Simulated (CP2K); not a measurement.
# C2F4O (SMILES O=C(F)C(F)(F)F) at B3LYP/6-31G(d) (spherical functions)

What is the energy change on altering one bond length of C2F4O at B3LYP/6-31G* (spherical functions)? 

The results are computed with CP2K 2026.2.

1 further run of the same task is left out (set aside as unsound or not needed).

## (1) The structure to begin with

C2F4O: 7 atoms, total charge 0, spin state singlet. As SMILES, `O=C(F)C(F)(F)F`. The shape is that of a PBE0-D4/def2-TZVP optimisation.

Bond lengths: O1–C2 1.172 Å, C2–F3 1.326 Å, C2–C4 1.542 Å, C4–F5 1.330 Å, C4–F6 1.330 Å, C4–F7 1.318 Å. Angles: O1–C2–F3 124.0°, O1–C2–C4 126.4°, F3–C2–C4 109.5°, C2–C4–F5 109.8°, C2–C4–F6 109.8°, C2–C4–F7 110.2°, F5–C4–F6 108.7°, F5–C4–F7 109.1°, F6–C4–F7 109.1°.

## (2) The energy at B3LYP/6-31G(d) (spherical functions)

File job.inp:

```
&global
   project_name job
   run_type ENERGY
   print_level MEDIUM
&end global

&force_eval
   method QUICKSTEP
   &dft
      basis_set_file_name ./6_31gs.basis
      potential_file_name POTENTIAL
      &qs
         method GAPW
         eps_default 1.0E-10
      &end qs
      &mgrid
         cutoff 280
         rel_cutoff 50
         ngrids 4
      &end mgrid
      &poisson
         periodic NONE
         poisson_solver MULTIPOLE
      &end poisson
      &scf
         scf_guess ATOMIC
         eps_scf 1.0E-07
         max_scf 100
         added_mos 5
         &diagonalization
            algorithm STANDARD
         &end diagonalization
         &mixing
            method DIRECT_P_MIXING
            alpha 0.4
         &end mixing
      &end scf
      &xc
         &xc_functional
            &hyb_gga_xc_b3lyp
            &end hyb_gga_xc_b3lyp
         &end xc_functional
         &hf
            fraction 0.2
            &screening
               eps_schwarz 1.0E-10
            &end screening
            &memory
               max_memory 1050
            &end memory
         &end hf
      &end xc
      &print
         &moments
            periodic F
            reference COM
            max_moment 1
         &end moments
         &mo ON
            energies T
            occupation_numbers T
            ndigits 6
            &each
               qs_scf 0
            &end each
            add_last NUMERIC
         &end mo
         &lowdin ON
         &end lowdin
         &hirshfeld OFF
         &end hirshfeld
      &end print
   &end dft
   &subsys
      &cell
         abc 9.4 9.9 9.2
         periodic NONE
      &end cell
      &coord
         O      5.714225     3.521125     5.640580
         C      4.742025     4.119185     5.374590
         F      3.516205     3.716285     5.679300
         C      4.671195     5.469145     4.633000
         F      3.955165     5.335565     3.520700
         F      4.088715     6.378875     5.408270
         F      5.883795     5.880885     4.319630
      &end coord
      &kind O
         basis_set 6-31Gs
         potential ALL
         lebedev_grid 194
         radial_grid 100
      &end kind
      &kind C
         basis_set 6-31Gs
         potential ALL
         lebedev_grid 194
         radial_grid 100
      &end kind
      &kind F
         basis_set 6-31Gs
         potential ALL
         lebedev_grid 194
         radial_grid 100
      &end kind
   &end subsys
&end force_eval
```

Launch:

```bash
$ OMP_NUM_THREADS=1 cp2k.psmp job.inp > job.out
```

What it wrote:

```text
CP2K| version string:                                       CP2K version 2026.2
 CP2K| Input file name                                                   job.inp

 GLOBAL| Basis set file name                                      ./6_31gs.basis
 GLOBAL| Potential file name                                           POTENTIAL
 GLOBAL| Coordinate file name                                      __STD_INPUT__
 GLOBAL| Method name                                                        CP2K
 GLOBAL| Project name                                                        job
 GLOBAL| Run type                                                         ENERGY
 GLOBAL| FFT library                                                       FFTW3
 GLOBAL| Diagonalization library                                       ScaLAPACK
 GLOBAL| Global print level                                               MEDIUM
 GLOBAL| Total number of message passing processes                             1
 GLOBAL| Number of threads for this process                                    1
 GLOBAL| CPU model name                                                  UNKNOWN

 CELL| Volume [angstrom^3]:                                           856.152000
 CELL| Vector a [angstrom]:       9.400     0.000     0.000   |a| =     9.400000
 CELL| Vector b [angstrom]:       0.000     9.900     0.000   |b| =     9.900000
 CELL| Vector c [angstrom]:       0.000     0.000     9.200   |c| =     9.200000
 CELL| Angle (b,c), alpha [degree]:                                    90.000000
 CELL| Angle (a,c), beta  [degree]:                                    90.000000
 CELL| Angle (a,b), gamma [degree]:                                    90.000000
 CELL| Numerically orthorhombic:                                             YES
 CELL| Periodicity                                                          NONE

 GENERATE|  Preliminary Number of Bonds generated:                             0
 GENERATE|  Achieved consistency in connectivity generation.

 PW_GRID| Information for grid number                                          1
 PW_GRID| Cutoff [a.u.]                                                     32.5
 PW_GRID| spherical cutoff:                                                   NO
 PW_GRID|   Bounds   1              0      49                Points:          50
 PW_GRID|   Bounds   2              0      49                Points:          50
 PW_GRID|   Bounds   3              0      49                Points:          50
 PW_GRID| Volume element (a.u.^3)  0.4622E-01     Volume (a.u.^3)      5777.6001
 PW_GRID| Grid span                                                    HALFSPACE

 DFT| Spin restricted Kohn-Sham (RKS) calculation                            RKS
 DFT| Multiplicity                                                             1
 DFT| Number of spin states                                                    1
 DFT| Charge                                                                   0
 DFT| Self-interaction correction (SIC)                                       NO
 DFT| Cutoffs: density                                              1.000000E-10
 DFT|          gradient                                             1.000000E-10
 DFT|          tau                                                  1.000000E-10
 DFT|          cutoff_smoothing_range                               0.000000E+00
 DFT| XC density smoothing                                                  NONE
 DFT| XC derivatives                                                          PW

 FUNCTIONAL| HYB_GGA_XC_B3LYP:
 FUNCTIONAL| {scale=1.000, spin-unpolarized}

[... 217 lines left out ...]
  Step     Update method      Time    Convergence         Total energy    Change
[... 1 line left out ...]
  Decoupling Energy:                                               0.0000019473
[... 2 lines left out ...]
  Decoupling Energy:                                               0.0000452051
[... 1 line left out ...]
  Decoupling Energy:                                               0.0000132781
[... 1 line left out ...]
  Decoupling Energy:                                               0.0000242386
[... 1 line left out ...]
  Decoupling Energy:                                               0.0000201145
[... 1 line left out ...]
  Decoupling Energy:                                               0.0000209501
[... 1 line left out ...]
  Decoupling Energy:                                               0.0000197737
[... 1 line left out ...]
  Decoupling Energy:                                               0.0000198004
[... 1 line left out ...]
  Decoupling Energy:                                               0.0000196933
[... 1 line left out ...]
  Decoupling Energy:                                               0.0000197475
[... 1 line left out ...]
  Decoupling Energy:                                               0.0000197030
[... 1 line left out ...]
  Decoupling Energy:                                               0.0000197278
[... 1 line left out ...]
  Decoupling Energy:                                               0.0000197214
[... 1 line left out ...]
  Decoupling Energy:                                               0.0000197238
[... 1 line left out ...]
  Decoupling Energy:                                               0.0000197239
[... 1 line left out ...]
  Decoupling Energy:                                               0.0000197239
[... 1 line left out ...]
  Decoupling Energy:                                               0.0000197238
[... 2 lines left out ...]
  *** SCF run converged in    17 steps ***

  Electronic density on regular grids:        -38.2561826742       17.7438173258
  Core density on regular grids:               56.0000000000        0.0000000000
  Hard and soft densities (Lebedev):          -70.0873153102      -52.3433903009
  Total Rho_soft + Rho1_hard - Rho1_soft      -56.0001076835
  Total charge density (r-space):              -0.0001076835
  Total Rho_soft + Rho0_soft (g-space):        -0.0001080632

  Overlap energy of the core charge distribution:               0.00000502190874
  Self energy of the core charge distribution:               -549.38917220516373
  Core Hamiltonian energy:                                    -39.56287256204688
  Hartree energy:                                              77.64575002143214
  Exchange-correlation energy:                                -17.52944740956562
  Hartree-Fock Exchange energy:                               -11.77940821907704

  GAPW| Exc from hard and soft atomic rho1:                   -32.06436262152418
  GAPW| local Eh = 1 center integrals:                         21.89847758985059

  Total energy:                                              -550.78103038418601

 MO| EIGENVALUES AND OCCUPATION NUMBERS
 MO|
 MO|  Index      Eigenvalue [a.u.]        Eigenvalue [eV]             Occupation
 MO|      1             -24.758613            -673.716134               2.000000
 MO|      2             -24.754945            -673.616308               2.000000
 MO|      3             -24.754422            -673.602072               2.000000
[... 29 lines of this table left out ...]
 MO|     33               0.197100               5.363357               0.000000
 MO| Sum:                                                              56.000000
 MO| E(Fermi):           -0.342087 a.u.         -9.308670 eV
 MO| Band gap:            0.284279 a.u.          7.735615 eV

 !-----------------------------------------------------------------------------!
                     Mulliken Population Analysis

 #  Atom  Element  Kind  Atomic population                           Net charge
       1     O        1          8.308164                             -0.308164
       2     C        2          5.513127                              0.486873
       3     F        3          9.247361                             -0.247361
       4     C        2          5.140576                              0.859424
       5     F        3          9.267772                             -0.267772
       6     F        3          9.267803                             -0.267803
       7     F        3          9.255197                             -0.255197
 # Total charge                             56.000000                  0.000000

 !-----------------------------------------------------------------------------!

 LOWDIN POPULATION ANALYSIS

 #  Atom  Element  Kind  Atomic population                           Net charge
       1     O        1          8.094785                             -0.094785
       2     C        2          5.876859                              0.123141
       3     F        3          9.048325                             -0.048325
       4     C        2          5.801150                              0.198850
       5     F        3          9.065230                             -0.065230
       6     F        3          9.065268                             -0.065268
       7     F        3          9.048384                             -0.048384
 # Total charge                             56.000000                  0.000000

 ELECTRIC/MAGNETIC MOMENTS
  Reference Point [Bohr]              8.72895166      9.38857315      9.28528526
  Charges
    Electronic=    -56.00000000    Core=    56.00000000    Total=     0.00000000
  Dipoles are based on the traditional operator.
  Dipole moment [Debye]
    X= -0.6398264E+00 Y=  0.4794060E+00 Z= -0.2252346E+00  Total=      0.8306254

 ENERGY| Total FORCE_EVAL ( QS ) energy [hartree]           -550.781030384186010

 MEMORY| Estimated peak process memory [MiB]                                 553

 -------------------------------------------------------------------------------
 ----                             MULTIGRID INFO                            ----
 -------------------------------------------------------------------------------
 count for grid        1:           7653          cutoff [a.u.]          140.00
 count for grid        2:            871          cutoff [a.u.]           46.67
 count for grid        3:            134          cutoff [a.u.]           15.56
 count for grid        4:              8          cutoff [a.u.]            5.19
 total gridlevel count  :           8666

 -------------------------------------------------------------------------------
 -                                                                             -
 -                                T I M I N G                                  -
 -                                                                             -
 -------------------------------------------------------------------------------
 SUBROUTINE                       CALLS  ASD         SELF TIME        TOTAL TIME
                                MAXIMUM       AVERAGE  MAXIMUM  AVERAGE  MAXIMUM
 CP2K                                 1  1.0    0.013    0.013   22.713   22.713
 qs_energies                          1  2.0    0.000    0.000   22.445   22.445
 scf_env_do_scf                       1  3.0    0.000    0.000   22.317   22.317
 scf_env_do_scf_inner_loop           17  4.0    0.014    0.014   22.316   22.316
 qs_ks_update_qs_env                 17  5.0    0.000    0.000   21.092   21.092
 rebuild_ks_matrix                   17  6.0    0.000    0.000   21.091   21.091
 qs_ks_build_kohn_sham_matrix        17  7.0    0.002    0.002   21.091   21.091
 qs_vxc_create                       17  8.0    0.000    0.000    7.853    7.853
 xc_vxc_pw_create                    17  9.0    0.073    0.073    7.853    7.853
 xc_functional_eval                 255 10.1    0.002    0.002    6.990    6.990
 libxc_lda_eval                     255 11.1    6.985    6.985    6.989    6.989
 calculate_vxc_atom                  17  8.0    0.581    0.581    5.864    5.864
 xc_rho_set_and_dset_create          17 10.0    0.049    0.049    5.823    5.823
 fft_wrap_pw1pw2                    311 10.3    0.005    0.005    5.098    5.098
 hfx_ks_matrix                       17  8.0    0.000    0.000    4.995    4.995
 -------------------------------------------------------------------------------

 -------------------------------------------------------------------------------
```

Wall time 23 s (1 thread of Arm Neoverse V1, shared host); peak memory 0.54 GiB.

(Continued in part 2 of 2.)
